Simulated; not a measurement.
**F2H2HfO2: molecular dynamics**

The plan is to follow the molecule's vibrations and see whether its bonds hold. The start is relaxed first. Runs: 150 steps of 0.5 fs under a Langevin thermostat at 300 K; 150 steps of 0.5 fs at constant energy, with velocities drawn for 200 K.

Method: RKS B3LYP/def2-SVP.

## (1) The structure to begin with

Bond lengths: Hf1–F2 1.980 Å, Hf1–O3 2.070 Å, O3–H4 1.010 Å, Hf1–F5 1.979 Å, Hf1–O6 2.069 Å, O6–H7 1.010 Å. Angles: F2–Hf1–O3 109.4°, F2–Hf1–F5 109.5°, F2–Hf1–O6 109.5°, O3–Hf1–F5 109.5°, O3–Hf1–O6 109.5°, F5–Hf1–O6 109.5°, Hf1–O3–H4 109.5°, Hf1–O6–H7 109.5°.

As a file:

```xyz
7

Hf    0.0000    0.0000    0.0000
F     0.0000    0.0000    1.9800
O     1.9520    0.0000   -0.6893
H     2.2684   -0.9521   -0.8060
F    -0.9326    1.6157   -0.6593
O    -0.9750   -1.6891   -0.6893
H    -1.4296   -2.1548    0.0831
```

## (2) Relaxing the start

input.yaml

```yaml
crystal:
  periodic: [false, false, false]
  atoms:
    - { symbol: Hf, position_ang: [0.0, 0.0, 0.0] }
    - { symbol: F, position_ang: [0.0, 0.0, 1.98] }
    - { symbol: O, position_ang: [1.952, 0.0, -0.6893] }
    - { symbol: H, position_ang: [2.2684, -0.9521, -0.806] }
    - { symbol: F, position_ang: [-0.9326, 1.6157, -0.6593] }
    - { symbol: O, position_ang: [-0.975, -1.6891, -0.6893] }
    - { symbol: H, position_ang: [-1.4296, -2.1548, 0.0831] }
basis:
  gaussian: { orbitals: def2-SVP }
hamiltonian:
  xc: b3lyp
relax:
  f_tol: 0.02
  max_steps: 40
```

Run with:

```sh
> dft run input.yaml --threads 2 --pin off --max-ram 3072MiB --backend cpu --events-out ev --progress --plain --runs-dir out
```

What it wrote, shortened:

```text
Warning: RAYON_NUM_THREADS=2 ignored (pool sized by the plan → 2); use --threads N
[...]
Functional definition: B3LYP
[...]
1001 factors; integrals over basis functions are off by at most 4.9e-4 eV
[...]
mean field -10867.60464837 eV, -399.3771045007 hartree, gradient 2.0e-5 eV, S^2 0.000000; 0 other end points of the search recorded, 0 dependent functions left out
[...]
reference -10867.60496450 eV, -399.3771161181 hartree; 24, 24 occupied and 74, 74 virtual orbitals, 1001 factors
relax step   1: F+E_penalty+E_count = -10867.60464837 eV  Δ(F+E_penalty+E_count) = +0.000e0 eV  max|allowed force component| = 2.481e0 eV/Å  Δτ_max = 0.0000 Å  (28 SCF iters, accepted)
[...]
relax step   6: F+E_penalty+E_count = -10868.40682051 eV  Δ(F+E_penalty+E_count) = -4.040e-2 eV  max|allowed force component| = 1.819e-1 eV/Å  Δτ_max = 0.2000 Å  (34 SCF iters, accepted)
[...]
relax step   7: F+E_penalty+E_count = -10868.41076968 eV  Δ(F+E_penalty+E_count) = -3.949e-3 eV  max|allowed force component| = 1.836e-2 eV/Å  Δτ_max = 0.0523 Å  (28 SCF iters, accepted)
1001 factors; integrals over basis functions are off by at most 4.0e-4 eV
[...]
mean field -10868.41076968 eV, -399.4067289125 hartree, gradient 1.4e-5 eV, S^2 0.000000; 1 other end points of the search recorded, 0 dependent functions left out
[...]
reference -10868.41107597 eV, -399.4067401682 hartree; 24, 24 occupied and 74, 74 virtual orbitals, 1001 factors
Total energy: -10868.41107597 eV, -399.4067401682 hartree
Atom 0 at    -0.009731    -0.064667     0.106909 Å, force     0.004028    -0.018359    -0.010123 eV/Å
Atom 1 at     0.116519     0.246836     2.005240 Å, force     0.000070     0.004361     0.002617 eV/Å
Atom 2 at     1.760294    -0.327252    -0.606771 Å, force    -0.009031    -0.003080     0.002336 eV/Å
Atom 3 at     2.610936    -0.551674    -0.984970 Å, force    -0.005863     0.005911     0.001837 eV/Å
Atom 4 at    -0.802089     1.489740    -0.714101 Å, force     0.003179     0.001095     0.000758 eV/Å
Atom 5 at    -1.143920    -1.589440    -0.205654 Å, force     0.003025     0.003390     0.005390 eV/Å
Atom 6 at    -1.648809    -2.383843    -0.381453 Å, force     0.004593     0.006682    -0.002816 eV/Å
Dipole moment:     0.205389    -0.594424    -0.331422 e Å
```

It took 8.8 s on 2 threads of AMD EPYC 9R45 (Zen 5), shared host; peak memory 0.22 GiB.

The steps of the relaxation:

```
step  energy from step 1 (eV)  largest force component (eV/Å)
   1                   0.0000                          2.4812
   2                  -0.4795                          1.4506
   3                  -0.5997                          0.6095
   4                  -0.6753                          0.4163
   5                  -0.7618                          0.2112
   6                  -0.8022                          0.1819
   7                  -0.8061                          0.0184
```

Step 1 is the start.

After: Bond lengths: Hf1–F2 1.928 Å, Hf1–O3 1.926 Å, O3–H4 0.958 Å, Hf1–F5 1.928 Å, Hf1–O6 1.926 Å, O6–H7 0.958 Å. Angles: F2–Hf1–O3 109.1°, F2–Hf1–F5 108.4°, F2–Hf1–O6 109.0°, O3–Hf1–F5 109.3°, O3–Hf1–O6 111.9°, F5–Hf1–O6 109.1°, Hf1–O3–H4 173.9°, Hf1–O6–H7 175.7°.

## (3) Run 1

150 steps of 0.5 fs under a Langevin thermostat at 300 K, from the relaxed start.

input.yaml

```yaml
crystal:
  periodic: [false, false, false]
  atoms:
    - { symbol: Hf, position_ang: [-0.009731, -0.064667, 0.106909] }
    - { symbol: F, position_ang: [0.116519, 0.246836, 2.00524] }
    - { symbol: O, position_ang: [1.760294, -0.327252, -0.606771] }
    - { symbol: H, position_ang: [2.610936, -0.551674, -0.98497] }
    - { symbol: F, position_ang: [-0.802089, 1.48974, -0.714101] }
    - { symbol: O, position_ang: [-1.14392, -1.58944, -0.205654] }
    - { symbol: H, position_ang: [-1.648809, -2.383843, -0.381453] }
basis:
  gaussian: { orbitals: def2-SVP }
hamiltonian:
  xc: b3lyp
md:
  timestep: 0.5
  n_steps: 150
  ensemble: nvt_langevin
  temperature: 300.0
  initial_velocities: maxwell_boltzmann
  seed: 915596
  friction: 0.5
```

Run with:

```sh
> dft run input.yaml --threads 2 --pin off --max-ram 3072MiB --backend cpu --events-out ev --progress --plain --runs-dir out
```

What it wrote, shortened:

```text
Warning: RAYON_NUM_THREADS=2 ignored (pool sized by the plan → 2); use --threads N
[...]
[... 1 set-up line as earlier in the session ...]
[...]
1003 factors; integrals over basis functions are off by at most 4.0e-4 eV
[...]
mean field -10868.41075639 eV, -399.4067284238 hartree, gradient 2.6e-6 eV, S^2 0.000000; 0 other end points of the search recorded, 0 dependent functions left out
[...]
reference -10868.41106745 eV, -399.4067398551 hartree; 24, 24 occupied and 74, 74 virtual orbitals, 1003 factors
md step     0: t =     0.00 fs  T =   257.1 K  F+E_penalty+E_count = -10868.41075639 eV  E_kin = 0.232668 eV  (28 SCF iters)
[...]
md step    19: t =     9.50 fs  T =   241.5 K  F+E_penalty+E_count = -10868.32586243 eV  E_kin = 0.218469 eV  (31 SCF iters)
[...]
md step    38: t =    19.00 fs  T =   293.0 K  F+E_penalty+E_count = -10868.35332722 eV  E_kin = 0.265079 eV  (31 SCF iters)
[...]
md step    57: t =    28.50 fs  T =   203.9 K  F+E_penalty+E_count = -10868.33564997 eV  E_kin = 0.184501 eV  (32 SCF iters)
[...]
md step    74: t =    37.00 fs  T =   231.1 K  F+E_penalty+E_count = -10868.34926889 eV  E_kin = 0.209120 eV  (29 SCF iters)
md step    75: t =    37.50 fs  T =   226.9 K  F+E_penalty+E_count = -10868.35212023 eV  E_kin = 0.205275 eV  (31 SCF iters)
```

## (4) The output, continued: dynamics from the start

Output, continued, shortened:

```text
md step    76: t =    38.00 fs  T =   294.4 K  F+E_penalty+E_count = -10868.35026554 eV  E_kin = 0.266351 eV  (32 SCF iters)
[...]
md step    94: t =    47.00 fs  T =   318.2 K  F+E_penalty+E_count = -10868.27465799 eV  E_kin = 0.287930 eV  (31 SCF iters)
[...]
md step   112: t =    56.00 fs  T =   149.0 K  F+E_penalty+E_count = -10868.26708006 eV  E_kin = 0.134806 eV  (29 SCF iters)
[...]
md step   130: t =    65.00 fs  T =   329.1 K  F+E_penalty+E_count = -10868.29592072 eV  E_kin = 0.297787 eV  (31 SCF iters)
[...]
md step   148: t =    74.00 fs  T =   303.2 K  F+E_penalty+E_count = -10868.31437758 eV  E_kin = 0.274352 eV  (31 SCF iters)
[...]
md step   149: t =    74.50 fs  T =   371.5 K  F+E_penalty+E_count = -10868.31735784 eV  E_kin = 0.336103 eV  (28 SCF iters)
[...]
md step   150: t =    75.00 fs  T =   353.4 K  F+E_penalty+E_count = -10868.31643941 eV  E_kin = 0.319790 eV  (30 SCF iters)
Total energy: -10868.31674805 eV, -399.4032736811 hartree
Atom 0 at    -0.015656    -0.055132     0.147779 Å, force     0.434557    -0.943079     0.681264 eV/Å
Atom 1 at     0.104896     0.248761     2.073388 Å, force     0.006689    -0.131356    -0.487224 eV/Å
Atom 2 at     1.717729    -0.398442    -0.658738 Å, force    -0.241921     0.098021     0.028528 eV/Å
Atom 3 at     2.393421    -0.626738    -1.301393 Å, force    -0.005781     0.057817     0.102968 eV/Å
Atom 4 at    -0.874863     1.432436    -0.635659 Å, force    -0.316546     0.913492    -0.450108 eV/Å
Atom 5 at    -1.206570    -1.525285    -0.272256 Å, force     0.342867     0.495278     0.390602 eV/Å
Atom 6 at    -1.410687    -2.279277    -0.812387 Å, force    -0.219865    -0.490173    -0.266031 eV/Å
Dipole moment:     0.299465    -0.504273    -0.551859 e Å
```

Wall time 2.7 min (2 threads of AMD EPYC 9R45 (Zen 5), shared host); peak memory 0.21 GiB.

## (5) The trajectory

The trajectory, every 6 steps (energies from step 0):

```
time (fs)  T (K)  potential energy change (meV/atom)
      0.0    257                                 0.0
      3.0    279                                 2.4
      6.0    467                                 6.2
      9.0    178                                 9.0
     12.0    416                                 6.8
     15.0    281                                 7.4
     18.0    146                                 9.1
     21.0    224                                11.0
     24.0    278                                12.5
     27.0    440                                20.2
     30.0    378                                 9.6
     33.0    314                                11.5
     36.0    232                                 7.8
     39.0    276                                10.5
     42.0    184                                10.4
     45.0    295                                14.6
     48.0    345                                20.6
     51.0    343                                21.2
     54.0    217                                20.1
     57.0    263                                19.7
     60.0    118                                17.3
     63.0    254                                18.5
     66.0    341                                15.2
     69.0    206                                15.7
     72.0    189                                19.5
     75.0    353                                13.5
```

time (fs), T (K) and a bar:
```
      0.0        257 #############
      3.5        306 ####################
      6.5        326 #######################
     10.0        263 ##############
     13.0        351 ##########################
     16.5        204 #####
     19.5        342 #########################
     23.0        209 ######
     26.0        344 #########################
     29.5        318 ######################
     32.5        292 ##################
     36.0        232 #########
     39.0        276 ###############
     42.5        170 
     45.5        340 #########################
     49.0        252 ############
     52.0        225 ########
     55.5        244 ###########
     58.5        276 ###############
     62.0        259 #############
     65.0        329 #######################
     68.5        289 #################
     71.5        376 ##############################
     75.0        353 ###########################
```

## (6) Frames from the trajectory

Extended XYZ, with forces in eV/Å:

```xyz
7
time_fs=9.5 T=241 dE=0.0849
Hf   -0.005   -0.069    0.098   -0.832    0.714    0.614
F     0.134    0.271    2.011   -0.015   -0.146   -0.444
O     1.738   -0.330   -0.619    0.498   -0.135   -0.195
H     2.558   -0.675   -0.965    0.192   -0.006   -0.089
F    -0.823    1.494   -0.715    0.190   -0.275    0.101
O    -1.150   -1.576   -0.235   -0.918   -2.200   -0.394
H    -1.557   -2.479   -0.417    0.885    2.047    0.407
7
time_fs=19.0 T=293 dE=0.0574
Hf   -0.003   -0.071    0.108   -0.726    0.380    0.552
F     0.117    0.266    2.034    0.022   -0.203   -0.769
O     1.754   -0.316   -0.637   -0.634    0.186    0.324
H     2.528   -0.680   -1.036    0.714   -0.240   -0.346
F    -0.856    1.492   -0.680    0.281   -0.430    0.150
O    -1.161   -1.599   -0.215    0.167   -0.528   -0.009
H    -1.434   -2.527   -0.340    0.176    0.835    0.098
7
time_fs=28.0 T=334 dE=0.0866
Hf   -0.004   -0.066    0.117   -0.473   -0.088    1.131
F     0.108    0.248    2.065    0.038   -0.224   -1.139
O     1.739   -0.330   -0.666    0.062   -0.187    0.019
H     2.538   -0.758   -0.987   -0.066    0.149    0.018
F    -0.855    1.475   -0.655    0.050    0.039   -0.082
O    -1.187   -1.587   -0.187    0.719    1.480    0.294
H    -1.357   -2.491   -0.372   -0.330   -1.169   -0.241
7
time_fs=37.5 T=227 dE=0.0586
Hf   -0.005   -0.064    0.130   -0.159   -0.978    0.786
F     0.113    0.247    2.042    0.079   -0.074   -0.264
O     1.716   -0.326   -0.674   -0.994    0.408    0.530
H     2.520   -0.609   -1.054    1.316   -0.398   -0.623
F    -0.862    1.448   -0.612   -0.405    0.862   -0.479
O    -1.144   -1.599   -0.191    0.231    0.228    0.050
H    -1.474   -2.445   -0.492   -0.068   -0.048    0.000
7
time_fs=47.0 T=318 dE=0.1361
Hf   -0.004   -0.066    0.125   -0.909   -1.027    2.298
F     0.111    0.247    2.077    0.034   -0.229   -1.105
O     1.696   -0.361   -0.646    1.361   -0.369   -0.635
H     2.502   -0.747   -1.007   -0.221    0.236    0.098
F    -0.859    1.446   -0.594   -0.505    1.162   -0.682
O    -1.168   -1.591   -0.206    0.198   -0.164   -0.251
H    -1.398   -2.411   -0.668    0.043    0.390    0.276
7
time_fs=56.0 T=149 dE=0.1437
Hf   -0.001   -0.069    0.130   -0.927   -0.415    1.880
F     0.117    0.249    2.092    0.003   -0.284   -1.322
O     1.698   -0.378   -0.662   -0.925    0.592    0.582
H     2.455   -0.697   -1.086    1.720   -0.628   -0.938
F    -0.875    1.450   -0.617   -0.104    0.499   -0.322
O    -1.157   -1.581   -0.251   -0.083   -0.527   -0.434
H    -1.504   -2.347   -0.750    0.316    0.764    0.555
7
time_fs=65.5 T=280 dE=0.1146
Hf   -0.009   -0.066    0.139   -0.701   -0.796    1.795
F     0.122    0.254    2.098   -0.024   -0.249   -1.253
O     1.697   -0.376   -0.648    1.041   -0.130   -0.794
H     2.414   -0.554   -1.278   -0.426    0.138    0.487
F    -0.874    1.433   -0.636   -0.221    0.684   -0.387
O    -1.178   -1.579   -0.248    0.206   -0.097   -0.214
H    -1.452   -2.351   -0.770    0.124    0.451    0.366
7
time_fs=75.0 T=353 dE=0.0943
Hf   -0.016   -0.055    0.148    0.435   -0.943    0.681
F     0.105    0.249    2.073    0.007   -0.131   -0.487
O     1.718   -0.398   -0.659   -0.242    0.098    0.029
H     2.393   -0.627   -1.301   -0.006    0.058    0.103
F    -0.875    1.432   -0.636   -0.317    0.913   -0.450
O    -1.207   -1.525   -0.272    0.343    0.495    0.391
H    -1.411   -2.279   -0.812   -0.220   -0.490   -0.266
```

On run 1: Against a set 300 K the second half averages 282 K with a spread of 72 K. A friction of 0.5 per fs wipes out velocities within 2 fs: the temperature is held, but the motion is overdamped and says nothing of rates. The bonding pattern survives the run.

(Part 1 of 2 ends here.)
